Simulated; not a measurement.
# Os4C: a trial structure relaxed, part 2 of 2

The task: take a trial cell of Os4C to zero force and stress.

DFT PBE, scalar-relativistic, plane waves, PAW. The steps go on from the part before.

### 5 Final relaxation

The end of the coarse run is made exact in the group found at a tolerance of 0.06 Å and reduced to its primitive cell.

input.yaml reads:

```yaml
crystal:
  lattice:
    - [-2.6021669481, 2.6021669481, 2.6021669481]
    - [2.6021669481, -2.6021669481, 2.6021669481]
    - [2.6021669481, 2.6021669481, -2.6021669481]
  atoms:
    - { symbol: Os, position: [0.5, 0.5, 0.5] }
    - { symbol: Os, position: [0.5, 0.0, 0.0] }
    - { symbol: Os, position: [0.0, 0.0, 0.5] }
    - { symbol: Os, position: [0.0, 0.5, 0.0] }
    - { symbol: C, position: [0.0, 0.0, 0.0] }
basis:
  ecutwfc: 420
kpoints:
  mp_grid: { grid: [10, 10, 10] }
hamiltonian:
  xc: pbe
scf:
  occupations: { method: gaussian, width: 0.1 }
output:
  forces: true
  stress: true
  eigenvalues: true
  write_density: true
  write_potential: true
  elf: true
  volumetric_format: npy
relax:
  adjacent_minimum: "off"
  f_tol: 0.01
  max_steps: 80
  cell: { stress_tol: 0.05 }
```

Run with:

```bash
dft run input.yaml --threads 1 --pin off --max-ram 2048MiB --backend cpu --events-out ev --progress --plain --runs-dir out
```

The log of the run:

```text
Warning: RAYON_NUM_THREADS=1 ignored (pool sized by the plan → 1); use --threads N
Engine: dft, x86_64-unknown-linux-gnu
Pseudopotentials: kind: paw
Pseudopotential: Os, paw, valence charge 16, recommended cutoff 420 eV (normal), Os.paw
Pseudopotential: C, paw, valence charge 4, recommended cutoff 420 eV (normal), C.paw
Functional definition: PBE
  parameter kappa = 0.804
  parameter beta = 0.06672455060314922
  exchange = pbe_x(kappa = kappa, mu = beta*pi^2/3)
  correlation = pbe_c(beta = beta)
Crystal: 5 atoms, lattice volume = 70.480 Å³
Basis set: ecut = 420 eV, 1409 PW (Γ), exchange–correlation on 64×64×64 points (8 copies of the dense FFT grid, shifted against one another)
Bands: 41, of which v1, the nominal top of the filled ones, is band 34 counted from 1 (33 counted from 0)
Symmetry: 48 space group operations
Space group: Im-3m (ITA 229), of the structure as read, at distance tolerance 4.1e-5 Å
k-points: 47 of 1000
Non-local potential: Os, projectors of the file, l = 0: 3, l = 1: 2, l = 2: 2, l = 3: 1
Non-local potential: C, projectors of the file, l = 0: 2, l = 1: 2, l = 2: 1
PAW form: soft (Blöchl's): semilocal exchange-correlation on the pseudo side does not see the compensation charge
PAW one-centre angular grid: Os, 590 points (default); XC on 64 Gauss nodes
PAW one-centre angular grid: C, 110 points (default); XC on 64 Gauss nodes
Initial density: superposition of atomic densities (neutral atoms: chi_scale 0, normalization atom), corrected by the library's trained network
Initial wavefunctions: pseudopotential atomic-orbital guess
Functional: x = pbe(κ = 0.804, μ = 0.2195149727645171), c = pbe(β = 0.06672455060314922)
SCF iter   1: F=—  HF=-45782.242331 eV  |F-HF|=—  |Δ(HF+E_count)|=         —  Δρ=5.17e-3  dr2=2.60e-2  ethr=1.77e-3  ⟨swp⟩=5.1  Hψ=6570  notcnv=0
preconditioner: auto → Kerker (q_TF=auto, 2.712 Å⁻¹)  [metal: Δε(μ)=0.007 eV  Ē_g=5.925 eV  σ=0.100 eV  W_gap=0.04  n_scr=18 (ndim 8)  ℏωp=26.5 eV  f_vac=0.000  D(μ)=6.37/eV (n_scr^D=78)]
SCF iter   2: F=—  HF=-45782.241552 eV  |F-HF|=—  |Δ(HF+E_count)|=   7.78e-4  Δρ=2.79e-3  dr2=8.08e-3  ethr=3.82e-5  ⟨swp⟩=2.0  Hψ=2581  notcnv=0
SCF iter   3: F=—  HF=-45782.241562 eV  |F-HF|=—  |Δ(HF+E_count)|=   1.00e-5  Δρ=5.61e-4  dr2=1.77e-4  ethr=1.19e-5  ⟨swp⟩=2.0  Hψ=2651  notcnv=0
SCF iter   4: F=—  HF=-45782.241591 eV  |F-HF|=—  |Δ(HF+E_count)|=   2.84e-5  Δρ=1.03e-4  dr2=8.86e-6  ethr=2.61e-7  ⟨swp⟩=2.1  Hψ=2544  notcnv=0
SCF iter   5: F=—  HF=-45782.241596 eV  |F-HF|=—  |Δ(HF+E_count)|=   4.87e-6  Δρ=2.26e-5  dr2=2.91e-7  ethr=1.30e-8  ⟨swp⟩=2.0  Hψ=2708  notcnv=0
SCF iter   6: F=-45782.241596 eV  HF=-45782.241596 eV  |F-HF|=1.82e-8  |Δ(HF+E_count)|=   1.02e-7  Δρ=5.17e-6  dr2=3.15e-8  ethr=1.47e-10  ⟨swp⟩=10.7  Hψ=11832  notcnv=0
SCF 1 converged in 6 iterations: F = -45782.241596 eV  dr2 = 3.15e-8
relax step   1: F+E_penalty+E_count = -45782.24159559 eV  Δ(F+E_penalty+E_count) = +0.000e0 eV  max|allowed force component| = 9.677e-29 eV/Å  Δτ_max = 0.0000 Å  P = +0.198 GPa  Ω = 70.480 Å³  (6 SCF iters, dr2 threshold 1.00e-7 eV, accepted)
Crystal: 5 atoms, lattice volume = 70.568 Å³
Initial density: handed on by an earlier stage of this run
Initial wavefunctions: those handed on with the density
iter 1 solved again at ethr=3.07e-8 eV; its pass at ethr=3.10e-3 eV (dr2=2.09e-5 eV) is discarded
SCF iter   1: F=—  HF=-45782.241527 eV  |F-HF|=—  |Δ(HF+E_count)|=         —  Δρ=1.35e-4  dr2=2.03e-5  ethr=3.07e-8  ⟨swp⟩=2.0  Hψ=7637  notcnv=0
preconditioner: auto → Kerker (q_TF=auto, 2.711 Å⁻¹)  [metal: Δε(μ)=0.018 eV  Ē_g=5.904 eV  σ=0.100 eV  W_gap=0.10  n_scr=18 (ndim 8)  ℏωp=26.5 eV  f_vac=0.000  D(μ)=6.51/eV (n_scr^D=78)]
SCF iter   2: F=—  HF=-45782.241521 eV  |F-HF|=—  |Δ(HF+E_count)|=   6.61e-6  Δρ=6.65e-5  dr2=5.64e-6  ethr=2.98e-8  ⟨swp⟩=2.0  Hψ=2145  notcnv=0
SCF iter   3: F=—  HF=-45782.241520 eV  |F-HF|=—  |Δ(HF+E_count)|=   1.20e-6  Δρ=1.17e-5  dr2=1.36e-7  ethr=8.30e-9  ⟨swp⟩=2.0  Hψ=2617  notcnv=0
iter 4 did not close the SCF: its close was put off for the readings that it lacked (scf_convergence_deferred on its scf_iter line)
SCF iter   4: F=-45782.241520 eV  HF=-45782.241520 eV  |F-HF|=1.31e-10  |Δ(HF+E_count)|=   2.32e-8  Δρ=2.27e-6  dr2=4.20e-9  ethr=1.99e-10  ⟨swp⟩=2.0  Hψ=2642  notcnv=0
iter 5 did not close the SCF: its close was put off for the readings that it lacked (scf_convergence_deferred on its scf_iter line)
SCF iter   5: F=-45782.241520 eV  HF=-45782.241520 eV  |F-HF|=8.00e-11  |Δ(HF+E_count)|=  5.60e-10  Δρ=5.95e-7  dr2=1.89e-10  ethr=6.18e-12  ⟨swp⟩=2.0  Hψ=2595  notcnv=0
SCF iter   6: F=-45782.241520 eV  HF=-45782.241520 eV  |F-HF|=7.28e-12  |Δ(HF+E_count)|=  7.28e-11  Δρ=1.09e-7  dr2=7.34e-12  ethr=1.00e-12  ⟨swp⟩=5.0  Hψ=8725  notcnv=0
SCF 2 converged in 6 iterations: F = -45782.241520 eV  dr2 = 7.34e-12
relax step   2: F+E_penalty+E_count = -45782.24151959 eV  Δ(F+E_penalty+E_count) = +7.600e-5 eV  max|allowed force component| = 1.386e-29 eV/Å  Δτ_max = 0.0000 Å  P = -0.185 GPa  Ω = 70.568 Å³  energy of the carried Pulay correction = -7.937e-5 eV  (6 SCF iters, accepted)
Crystal: 5 atoms, lattice volume = 70.525 Å³
iter 1 solved again at ethr=6.73e-9 eV; its pass at ethr=3.10e-3 eV (dr2=4.57e-6 eV) is discarded
SCF iter   1: F=—  HF=-45782.241587 eV  |F-HF|=—  |Δ(HF+E_count)|=         —  Δρ=6.38e-5  dr2=4.43e-6  ethr=6.73e-9  ⟨swp⟩=2.0  Hψ=7671  notcnv=0
preconditioner: auto → Kerker (q_TF=auto, 2.712 Å⁻¹)  [metal: Δε(μ)=0.018 eV  Ē_g=5.909 eV  σ=0.100 eV  W_gap=0.10  n_scr=18 (ndim 8)  ℏωp=26.5 eV  f_vac=0.000  D(μ)=6.50/eV (n_scr^D=78)]
SCF iter   2: F=—  HF=-45782.241583 eV  |F-HF|=—  |Δ(HF+E_count)|=   4.25e-6  Δρ=3.13e-5  dr2=1.22e-6  ethr=6.52e-9  ⟨swp⟩=2.0  Hψ=2150  notcnv=0
iter 3 did not close the SCF: its close was put off for the readings that it lacked (scf_convergence_deferred on its scf_iter line)
SCF iter   3: F=-45782.241582 eV  HF=-45782.241582 eV  |F-HF|=1.11e-8  |Δ(HF+E_count)|=   2.60e-7  Δρ=5.19e-6  dr2=2.64e-8  ethr=1.79e-9  ⟨swp⟩=2.0  Hψ=2617  notcnv=0
iter 4 did not close the SCF: its close was put off for the readings that it lacked (scf_convergence_deferred on its scf_iter line)
SCF iter   4: F=-45782.241582 eV  HF=-45782.241582 eV  |F-HF|=5.82e-11  |Δ(HF+E_count)|=   4.66e-9  Δρ=1.03e-6  dr2=9.17e-10  ethr=3.89e-11  ⟨swp⟩=2.0  Hψ=2671  notcnv=0
iter 5 did not close the SCF: its close was put off for the readings that it lacked (scf_convergence_deferred on its scf_iter line)
SCF iter   5: F=-45782.241582 eV  HF=-45782.241582 eV  |F-HF|=7.28e-12  |Δ(HF+E_count)|=  1.02e-10  Δρ=2.69e-7  dr2=3.95e-11  ethr=1.35e-12  ⟨swp⟩=2.0  Hψ=2630  notcnv=0
SCF iter   6: F=-45782.241582 eV  HF=-45782.241582 eV  |F-HF|=2.18e-11  |Δ(HF+E_count)|=  1.46e-11  Δρ=4.87e-8  dr2=1.45e-12  ethr=1.00e-12  ⟨swp⟩=4.1  Hψ=8110  notcnv=0
SCF 3 converged in 6 iterations: F = -45782.241582 eV  dr2 = 1.45e-12
relax step   3: F+E_penalty+E_count = -45782.24158249 eV  Δ(F+E_penalty+E_count) = -6.290e-5 eV  max|allowed force component| = 6.563e-29 eV/Å  Δτ_max = 0.0000 Å  P = -0.000 GPa  Ω = 70.525 Å³  energy of the carried Pulay correction = -4.102e-5 eV  (6 SCF iters, accepted)
Initial wavefunctions: pseudopotential atomic-orbital guess (no wavefunctions were taken with the density)
iter 1 solved again at ethr=1.29e-7 eV; its pass at ethr=3.10e-3 eV (dr2=8.80e-5 eV) is discarded
SCF iter   1: F=—  HF=-45782.241637 eV  |F-HF|=—  |Δ(HF+E_count)|=         —  Δρ=2.89e-6  dr2=1.97e-9  ethr=1.29e-7  ⟨swp⟩=3.8  Hψ=11269  notcnv=0
eigensolver tolerance schedule: the retry pair's looser diagonalisation over-reported the residual by 44683.35 of it (diagonalisation noise at an unbounded share of the residual, at the tolerance the schedule requests for it); recorded, not acted on — ethr = c·dr2/N_el stays at c = 1.0e-1
SCF iter   2: F=—  HF=-45782.241632 eV  |F-HF|=—  |Δ(HF+E_count)|=   4.87e-6  Δρ=1.58e-6  dr2=3.21e-10  ethr=2.90e-12  ⟨swp⟩=3.9  Hψ=5208  notcnv=0
SCF iter   3: F=—  HF=-45782.241632 eV  |F-HF|=—  |Δ(HF+E_count)|=  9.46e-11  Δρ=7.73e-7  dr2=7.84e-11  ethr=1.00e-12  ⟨swp⟩=1.0  Hψ=1927  notcnv=0
iter 4 did not close the SCF: its close was put off for the readings that it lacked (scf_convergence_deferred on its scf_iter line)
SCF iter   4: F=-45782.241632 eV  HF=-45782.241632 eV  |F-HF|=1.46e-11  |Δ(HF+E_count)|=  5.82e-11  Δρ=3.26e-8  dr2=5.81e-13  ethr=1.00e-12  ⟨swp⟩=1.0  Hψ=1927  notcnv=0
iter 5 did not close the SCF: its close was put off for the readings that it lacked (scf_convergence_deferred on its scf_iter line)
SCF iter   5: F=-45782.241632 eV  HF=-45782.241632 eV  |F-HF|=4.37e-11  |Δ(HF+E_count)|=    0.00e0  Δρ=1.19e-8  dr2=1.39e-13  ethr=1.00e-12  ⟨swp⟩=1.0  Hψ=1927  notcnv=0
iter 6 did not close the SCF: its close was put off for the readings that it lacked (scf_convergence_deferred on its scf_iter line)
SCF iter   6: F=-45782.241632 eV  HF=-45782.241632 eV  |F-HF|=0.00e0  |Δ(HF+E_count)|=  5.09e-11  Δρ=1.91e-9  dr2=2.24e-15  ethr=1.00e-12  ⟨swp⟩=1.0  Hψ=1927  notcnv=0
iter 7 did not close the SCF: its close was put off for the readings that it lacked (scf_convergence_deferred on its scf_iter line)
SCF iter   7: F=-45782.241632 eV  HF=-45782.241632 eV  |F-HF|=7.28e-12  |Δ(HF+E_count)|=  2.18e-11  Δρ=9.47e-10  dr2=9.27e-16  ethr=1.00e-12  ⟨swp⟩=1.0  Hψ=1927  notcnv=0
SCF iter   8: F=-45782.241632 eV  HF=-45782.241632 eV  |F-HF|=2.18e-11  |Δ(HF+E_count)|=  7.28e-12  Δρ=9.45e-11  dr2=7.84e-18  ethr=1.00e-12  ⟨swp⟩=2.0  Hψ=4815  notcnv=0
SCF 4 converged in 8 iterations: F = -45782.241632 eV  dr2 = 7.84e-18
relax step   4: F+E_penalty+E_count = -45782.24163236 eV  Δ(F+E_penalty+E_count) = -4.986e-5 eV  max|allowed force component| = 9.803e-29 eV/Å  Δτ_max = 0.0000 Å  P = -0.001 GPa  Ω = 70.525 Å³  stress off target by 6.27e-4 GPa  SCF on the basis re-selected at this cell (its energy is not comparable with the rows above)  (8 SCF iters)
basis re-selected at this cell: Δ(F+E_penalty+E_count) = -4.986e-5 eV, ΔP = -0.000 GPa vs the last step (what re-selecting the basis moved, of the pressure what is left beyond the Pulay correction that the steps carried, after the strain that the cell walked since its last selection, with what the two solves' SCF thresholds leave and, on support functions, any second-order correction that the steps lacked; it is no measure of the basis error at this ecutwfc). This SCF's stress stands 6.27e-4 GPa from its target on what of the cell is left free (relax.cell.stress_tol is 5.00e-2 GPa) and its largest allowed force component is 9.80e-29 eV/Å (relax.f_tol is 1.00e-2 eV/Å): within both
SCF converged after 8 iterations
Free energy (F): -45782.241632 eV
Harris-Foulkes:  -45782.241632 eV  (|F-HF|=2.18e-11)
Internal energy: -45782.209117 eV  (E = F + TS)
E sigma→0 (E₀):  -45782.225374 eV
Entropy (-TS):   -0.032516 eV (-6.503 meV/atom)
Fermi energy:    21.137171 eV
--- Per-component energies (eV) ---
  E_band       = -495.102591
  E_kinetic    = 2339.047997
  E_local      = -4145.592128  (includes V_loc(G=0)·N_el)
  E_nonlocal   = 20.434174
  E_hartree    = 1663.836157
  E_xc         = -1111.433650
  E_vxc        = -1191.156201  (∫ρ·V_xc dr)
  E_paw        = -36146.937615  (= ΣΔE_a)
  E_vpaw       = -845.508509  (= ΣTr[D̂ρ^β])
  E_aug_tail   = -0.000238  (compensation charges beyond the density's cutoff)
  E_ewald      = -8401.563814
  E_smearing   = -0.032516  (= −TS)
  E_closure    = 0.000000  (closes the sum)
  Σ components = -45782.241632   (vs F -45782.241632, Δ=0.00e0)
--- Forces (eV/Å), atoms counted from 1 ---
  atom   1  Os     0.00000000     0.00000000     0.00000000
  atom   2  Os     0.00000000    -0.00000000    -0.00000000
  atom   3  Os     0.00000000    -0.00000000    -0.00000000
  atom   4  Os     0.00000000    -0.00000000    -0.00000000
  atom   5  C     -0.00000000     0.00000000     0.00000000
  max |Σ_I F_I| component: 3.51e-28 eV/Å
--- Stress (GPa, compression-positive) ---
       -0.000627       0.000000      -0.000000
        0.000000      -0.000627      -0.000000
       -0.000000       0.000000      -0.000627
  P = ⅓ Tr σ = -0.0006 GPa (-0.006 kbar)
--- Band table (eV; the first three rows and the last of 47) ---
  k-point 0: bands = ["-65.1149", "-65.0030", "-65.0030", "-65.0030", "-25.0127", "-25.0127", "-25.0127", "-24.8369", "-24.8369", "-24.8369", "-24.1612", "-24.1578", "-24.1578", "-24.1578", "-23.9553", "-23.9553", "6.7674", "13.2429", "14.7248", "14.7248", "15.4211", "15.4211", "16.5418", "16.5418", "16.5418", "17.8649", "17.8649", "17.8649", "20.2610", "20.2610", "20.2610", "20.7656", "20.7656", "20.7656", "23.0398", "23.0398", "23.0398", "25.2366", "25.3353", "25.3353", "25.3353"]
  k-point 1: bands = ["-65.1122", "-65.0057", "-65.0030", "-65.0030", "-25.0059", "-25.0049", "-24.9908", "-24.8289", "-24.8279", "-24.8156", "-24.1784", "-24.1777", "-24.1764", "-24.1539", "-23.9772", "-23.9646", "6.8731", "13.3668", "14.7796", "14.8187", "15.4892", "15.5299", "16.2381", "16.3656", "16.6600", "17.6837", "17.7670", "17.8548", "20.1842", "20.4575", "20.5579", "20.6503", "20.7279", "20.8821", "22.8510", "22.9451", "22.9615", "24.2579", "24.2778", "25.1206", "25.1871"]
  k-point 2: bands = ["-65.1042", "-65.0136", "-65.0031", "-65.0031", "-24.9899", "-24.9869", "-24.9274", "-24.8013", "-24.7971", "-24.7537", "-24.2368", "-24.2299", "-24.2292", "-24.1425", "-24.0404", "-23.9878", "7.1714", "13.6921", "14.9290", "14.9405", "15.6535", "15.7107", "15.8509", "15.8515", "17.0069", "17.3726", "17.8289", "17.8908", "19.8844", "20.2942", "20.5710", "20.6875", "20.7804", "21.4011", "22.3342", "22.6948", "22.7150", "23.1928", "23.1949", "24.4303", "24.9565"]
  k-point 46: bands = ["-65.0584", "-65.0584", "-65.0584", "-64.9486", "-25.2002", "-24.9398", "-24.9398", "-24.8320", "-24.8320", "-24.8320", "-24.1500", "-24.1500", "-24.1500", "-24.0255", "-24.0255", "-24.0255", "9.8413", "12.5138", "12.5138", "12.5138", "15.8281", "15.8281", "15.8281", "16.1842", "16.1842", "16.1842", "19.1658", "19.1658", "19.1658", "19.9564", "19.9564", "20.1879", "20.1879", "20.1879", "23.0740", "23.4929", "23.4929", "25.5535", "25.5535", "26.1101", "26.1101"]
--- Relaxed structure (3 steps of the walk, 3 accepted, 1 SCFs on fresh bases) ---
  F+E_penalty+E_count = -45782.24163236 eV   max|allowed force component| = 9.803e-29 eV/Å   (the final SCF, on the basis selected at the relaxed cell)
  cell:  # Å, volume = 70.5254 Å³
    - [-2.602726469755016, 2.602726469755016, 2.602726469755016]
    - [2.602726469755016, -2.602726469755016, 2.602726469755016]
    - [2.602726469755016, 2.602726469755016, -2.602726469755016]
  atoms:
    - { symbol: Os, position: [0.49999999999999994, 0.49999999999999994, 0.49999999999999994] }
    - { symbol: Os, position: [0.49999999999999994, 0.0, 0.0] }
    - { symbol: Os, position: [0.0, 0.0, 0.49999999999999994] }
    - { symbol: Os, position: [0.0, 0.49999999999999994, 0.0] }
    - { symbol: C, position: [-2.2357955848697252e-36, 9.328664336861844e-36, 7.092868751991277e-36] }
```

Run time: 21 s. Hardware: 1 thread of AMD EPYC 7B13 (Zen 3), shared host; peak memory 0.47 GiB.

Step by step:

| step | energy from step 1 (eV/cell) | largest force component (eV/Å) | pressure (GPa) | volume (Å³) |
| --- | --- | --- | --- | --- |
| 1 | 0.0000 | 0.0000 | 0.20 | 70.48 |
| 2 | 0.0001 | 0.0000 | -0.18 | 70.57 |
| 3 | 0.0000 | 0.0000 | 0.00 | 70.53 |
| 4 | 0.0000 | 0.0000 | 0.00 | 70.53 |

Step 1 is the start. Step 4 repeats the geometry before it on a plane-wave basis chosen anew for that cell, so its energy need not be comparable with the rows above.

Lengths and angles in the start's conventional setting:

|  | before | after | change |
| --- | --- | --- | --- |
| a (Å) | 5.204 | 5.205 | 0.0 % |
| b (Å) | 5.204 | 5.205 | 0.0 % |
| c (Å) | 5.204 | 5.205 | 0.0 % |
| volume (Å³/atom) | 14.10 | 14.11 | +0.1 % |
| shortest distance (Å) | 2.254 | 2.254 | 0.0 % |
| space group (0.01 Å) | Im-3m | Im-3m | same |

Forces and stress were held to the start's 48 operations: a distortion of lower symmetry was not tested.

The maps below are laid out on this run's own conventional cell (a, b, c = 5.205, 5.205, 5.205 Å).

Density in a lattice plane of the grid's cell (edges 5.21 and 5.21 Å, at 0.250 of the third edge), which holds Os.

Ten even steps from '0' (0.18 e/Å³) to '9' (7.93 e/Å³):
```
000000000000000000000000
000012221000000012221000
000135653100000135653100
001369996310001369996310
001479997410001479997410
001369996310001369996310
000135653100000135653100
000012221000000012221000
000000000000000000000000
000000000000000000000000
000000000000000000000000
000012221000000012221000
000135653100000135653100
001369996310001369996310
001479997410001479997410
001369996310001369996310
000135653100000135653100
000012221000000012221000
000000000000000000000000
000000000000000000000000
```
Columns run along the first of these edges and rows up along the second, over one cell in 24 and 20 even steps from the bottom left corner. Atoms in the plane (fractional): Os at (0.25, 0.25), Os at (0.75, 0.25), Os at (0.25, 0.75), Os at (0.75, 0.75).

ELF in the same plane.

Ten even steps from ' ' (0.23) to '@' (0.68):
```
        ....::::::......  ......::::::....      
      ..--++**++--......::......--++**++--      
..  ..==%%@@@@@@%%==..::--::..==%%@@@@@@%%==..  
::..--##@@%%##%%@@##--::--::--##@@%%##%%@@##--..
--::==%%@@**--**@@%%==::--::==%%@@**--**@@%%==::
--::--##@@%%##%%@@##--..::..--##@@%%##%%@@##--::
--::..==%%@@@@@@%%==..  ..  ..==%%@@@@@@%%==..::
::......--++**++--..            --++**++--......
  ......::::::....              ....::::::......
    ..::------::::..          ..::::------::..  
  ......::::::....              ....::::::......
::......--++**++--            ..--++**++--......
--::..==%%@@@@@@%%==..  ..  ..==%%@@@@@@%%==..::
--::--##@@%%##%%@@##--..::..--##@@%%##%%@@##--::
--::==%%@@**--**@@%%==::--::==%%@@**--**@@%%==::
::..--##@@%%##%%@@##--::--::--##@@%%##%%@@##--..
..  ..==%%@@@@@@%%==..::--::..==%%@@@@@@%%==..  
        --++**++--......::......--++**++--..    
        ....::::::......  ......::::::....      
      ..::::------::..      ..::------::::..    
```
Columns run along the first of these edges and rows up along the second, over one cell in 24 and 20 even steps from the bottom left corner. Atoms in the plane (fractional): Os at (0.25, 0.25), Os at (0.75, 0.25), Os at (0.25, 0.75), Os at (0.75, 0.75).

Both are smooth fields of the valence electrons: close to the nuclei they are not physical.

Outside the cores ELF peaks at 0.75 in the shell around C, 0.7 Å from C.

### 6 Outcome

The summary covers parts 1 to 2. Changes of volume or cell count from the first structure of part 1.

| quantity | value |
| --- | --- |
| symmetry at the end (tolerance 0.05 Å) | space group Im-3m (No. 229) |
| conventional cell | a = 5.205 Å, b = 5.205 Å, c = 5.205 Å, α = 90.00°, β = 90.00°, γ = 90.00° |
| volume | 14.11 Å³/atom |
| energy over the elements | +1.38 eV/atom |
| gap on the mesh | none (metal) |

What this shows: The space group Im-3m (No. 229) is kept, and the volume per atom grows by 1.6 % from the first guess. With a positive formation energy it can't be a ground state. No finished test with a distortion of lower symmetry is shown, so the end may be a saddle point. The runs treat Os without spin-orbit coupling. Other magnetic orders were not searched.
